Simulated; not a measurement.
# CHClGe (singlet): relaxing a cheap start

Computed with an electronic-structure code, Gaussian basis. Level: RKS PBE0/def2-TZVP.

### 1 The system as given

4 atoms, charge 0, spin multiplicity 1.

Atoms are counted from 1 here; the program's logs count them from 0.

Bond lengths: Cl1–C2 1.818 Å, Cl1–Ge3 2.503 Å, C2–Ge3 1.808 Å, C2–H4 1.075 Å. Angles: C2–Cl1–Ge3 46.2°, Cl1–C2–Ge3 87.3°, Cl1–C2–H4 111.9°, Ge3–C2–H4 160.8°, Cl1–Ge3–C2 46.5°.

Coordinates:

```mol
CHClGe
  3D, bonds by distance, orders not assigned

  4  4  0  0  0  0  0  0  0  0999 V2000
   -1.6377   -0.0782   -0.0008 Cl  0  0
   -0.3233    1.1778    0.0147 C   0  0
    0.8628   -0.1868   -0.0024 Ge  0  0
   -0.7230    2.1752    0.0272 H   0  0
  1  2  8  0
  1  3  8  0
  2  3  8  0
  2  4  8  0
M  END
```

The start was built by rule and, where that kept it together, relaxed with GFN2-xTB. Sticks and bond lists go by distance. No spin-orbit coupling is included. 

### 2 The run

Contents of in.yaml:

```yaml
crystal:
  periodic: [false, false, false]
  atoms:
    - {symbol: Cl, position_ang: [-1.637742, -0.078198, -0.000752]}
    - {symbol: C, position_ang: [-0.323342, 1.177836, 0.014713]}
    - {symbol: Ge, position_ang: [0.862820, -0.186767, -0.002443]}
    - {symbol: H, position_ang: [-0.723026, 2.175186, 0.027189]}
basis:
  gaussian: {orbitals: def2-TZVP}
hamiltonian: {xc: pbe0}
relax: {f_tol: 0.004, max_steps: 80}
```

Run with:

```bash
dft run in.yaml --threads 1 --pin off --events-out ev --progress --plain --max-ram 2176MiB
```

What time and memory should one allow on 1 thread of Intel Xeon 6975P-C, shared host?

About 33 s, with a peak of 0.25 GiB.
